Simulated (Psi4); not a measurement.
# GaH3F− ([GaFH3]-): CAM-B3LYP/6-31G(d) (density fitting with def2-universal-jkfit, spherical functions, sweep point 3)

What is the vertical ionisation energy of GaH3F− ([GaFH3]-) at CAM-B3LYP/6-31G* (density fitting with def2-universal-jkfit, spherical functions, sweep point 3)? 

Program for the calculation: Psi4 1.11.

4 further runs of the same task are left out: 2 for a known fault of the program, 2 set aside as unsound or not needed.

### 1 The system as given

The species is GaH3F− (5 atoms), meant as a singlet with charge -1. SMILES: `[H][Ga-]([H])([H])[F]`. The shape comes from GFN2-xTB, which is rough for such elements, and wasn't checked as a minimum.

Bond lengths: Ga1–F2 1.780 Å, Ga1–H3 1.555 Å, Ga1–H4 1.553 Å, Ga1–H5 1.555 Å. Angles: F2–Ga1–H3 106.3°, F2–Ga1–H4 106.5°, F2–Ga1–H5 106.5°, H3–Ga1–H4 112.2°, H3–Ga1–H5 112.4°, H4–Ga1–H5 112.4°.

### 2 The energy at CAM-B3LYP/6-31G(d) (density fitting with def2-universal-jkfit, spherical functions, sweep point 3)

calc.in reads:

```
memory 1600 MB

molecule system {
  -1 1
  Ga    -0.001630     0.000950    -0.092090
  F      0.012090    -0.018880     1.687450
  H      1.487040     0.011700    -0.540050
  H     -0.751680     1.294240    -0.514180
  H     -0.745820    -1.288010    -0.541120
  symmetry c1
}

set {
  basis                6-31G*
  reference            rks
  puream               true
  scf_type             df
  dft_radial_points    99
  dft_spherical_points 590
  df_basis_scf         def2-universal-jkfit
}

result = energy('cam-b3lyp')
print_variables()
```

Started as:

```sh
$ psi4 -i calc.in -o calc.out -n 1
```

calc.out:

```text
[...]
  Running in c1 symmetry.
[...]
  Nuclear repulsion =  120.580453360537604
[...]
  Multiplicity = 1
[...]
  Nalpha       = 22
  Nbeta        = 22
[...]
    Number of basis functions: 52
[...]
   @DF-RKS iter   1: -2024.36482456109866   -1.74102e+00   5.66328e-02 ADIIS/DIIS
[...]
   @DF-RKS iter   9: -2026.36203099184581   -5.98181e-08   8.61578e-07 DIIS
[...]
    Orbital Energies [Eh]
    ---------------------
    Doubly Occupied:
       1A   -372.365427     2A    -45.755697     3A    -40.512135
       4A    -40.512132     5A    -40.511610     6A    -24.452650
       7A     -5.338761     8A     -3.622026     9A     -3.621959
      10A     -3.621952    11A     -0.938462    12A     -0.658745
      13A     -0.658719    14A     -0.653546    15A     -0.653532
      16A     -0.653514    17A     -0.317037    18A     -0.201781
      19A     -0.201750    20A     -0.196886    21A     -0.117872
      22A     -0.117662
[...]
  @DF-RKS Final Energy: -2026.36203099184581
   => Energetics <=
    Nuclear Repulsion Energy =            120.5804533605376037
    One-Electron Energy =               -3076.1023716888821582
    Two-Electron Energy =                 996.4659535899164666
    DFT Exchange-Correlation Energy =     -67.3060662534178533
    Empirical Dispersion Energy =           0.0000000000000000
    VV10 Nonlocal Energy =                  0.0000000000000000
    Total Energy =                      -2026.3620309918458133
[...]
 Multipole Moments:
 ------------------------------------------------------------------------------------
     Multipole            Electronic (a.u.)      Nuclear  (a.u.)        Total (a.u.)
 ------------------------------------------------------------------------------------
 L = 1.  Multiply by 2.5417464519 to convert [e a0] to [Debye]
 Dipole X            :          0.0005835           -0.0050553           -0.0044718
 Dipole Y            :         -0.0125490            0.0142607            0.0017117
 Dipole Z            :          1.1351936           -1.2459248           -0.1107312
 Magnitude           :                                                    0.1108347
[...]
```

Run time: 6 s. Hardware: 1 thread of Intel Xeon 6975P-C (Granite Rapids), shared host; peak memory 0.6 GiB.

### 3 Doublet neutral GaH3F, same level

input.in reads:

```
memory 1600 MB

molecule molecule1 {
  0 2
  Ga    -0.001630     0.000950    -0.092090
  F      0.012090    -0.018880     1.687450
  H      1.487040     0.011700    -0.540050
  H     -0.751680     1.294240    -0.514180
  H     -0.745820    -1.288010    -0.541120
  symmetry c1
}

set basis 6-31G*
set reference uks
set puream true
set scf_type df
set dft_radial_points 99
set dft_spherical_points 590
set df_basis_scf def2-universal-jkfit
set maxiter 150

energy('cam-b3lyp')
print_variables()
```

Started as:

```sh
$ psi4 -i input.in -o input.out -n 1
```

input.out:

```text
[...]
  Running in c1 symmetry.
[...]
  Nuclear repulsion =  120.580453360537604
[...]
  Multiplicity = 2
[...]
  Nalpha       = 22
  Nbeta        = 21
[...]
    Number of basis functions: 52
[...]
   @DF-UKS iter   1: -2024.29337803775707   -1.66957e+00   5.63789e-02 DIIS/ADIIS
[...]
   @DF-UKS iter  12: -2026.19924446710661   -1.48855e-08   5.10653e-07 DIIS
[...]
   @S^2 Observed:                7.622573051E-01
[...]
    Orbital Energies [Eh]
    ---------------------
    Alpha Occupied:
       1A   -372.646326     2A    -46.037117     3A    -40.795199
       4A    -40.792566     5A    -40.792287     6A    -24.732281
       7A     -5.619104     8A     -3.907160     9A     -3.900321
      10A     -3.899162    11A     -1.208739    12A     -0.944680
      13A     -0.938213    14A     -0.935773    15A     -0.930813
      16A     -0.929410    17A     -0.601742    18A     -0.489243
      19A     -0.464959    20A     -0.459849    21A     -0.421163
      22A     -0.375356
    Alpha Virtual:
      23A      0.041692    24A      0.089361    25A      0.098069
[...]
  @DF-UKS Final Energy: -2026.19924446710661
   => Energetics <=
    Nuclear Repulsion Energy =            120.5804533605376037
    One-Electron Energy =               -3064.2507064695382724
    Two-Electron Energy =                 984.5716256693522155
    DFT Exchange-Correlation Energy =     -67.1006170274583411
    Empirical Dispersion Energy =           0.0000000000000000
    VV10 Nonlocal Energy =                  0.0000000000000000
    Total Energy =                      -2026.1992444671066096
[...]
 Multipole Moments:
 ------------------------------------------------------------------------------------
     Multipole            Electronic (a.u.)      Nuclear  (a.u.)        Total (a.u.)
 ------------------------------------------------------------------------------------
 L = 1.  Multiply by 2.5417464519 to convert [e a0] to [Debye]
 Dipole X            :          0.4853182           -0.0050553            0.4802629
 Dipole Y            :          0.0286104            0.0142607            0.0428711
 Dipole Z            :          0.3957613           -1.2459248           -0.8501635
 Magnitude           :                                                    0.9773783
[...]
```

Run time: 12 s. Hardware: 1 thread of Intel Xeon 6975P-C (Granite Rapids), shared host; peak memory 0.6 GiB.

### 4 Outcome

At CAM-B3LYP/6-31G* (density fitting with def2-universal-jkfit, spherical functions, sweep point 3):

| quantity | value |
| --- | --- |
| singlet GaH3F−: total energy | -2026.36203 Eh |
| singlet GaH3F−: HOMO energy | -3.20 eV |
| singlet GaH3F−: LUMO energy | 6.45 eV |
| singlet GaH3F−: HOMO–LUMO gap (to an unbound level, set by the basis) | 9.66 eV |
| doublet neutral GaH3F: total energy | -2026.19924 Eh |
| doublet neutral GaH3F: dipole moment | 2.48 D |
| doublet neutral GaH3F: HOMO energy (highest over α and β) | -9.51 eV |
| doublet neutral GaH3F: LUMO energy (lowest over α and β) | -5.67 eV |
| doublet neutral GaH3F: ⟨S²⟩ | 0.762 |
| vertical detachment energy (to the doublet neutral) | 4.430 eV |

What this shows: Removing an electron at fixed nuclei costs 4.43 eV (427 kJ/mol). −ε(HOMO) before ionisation, 3.20 eV, is 1.23 eV below this ionisation energy.
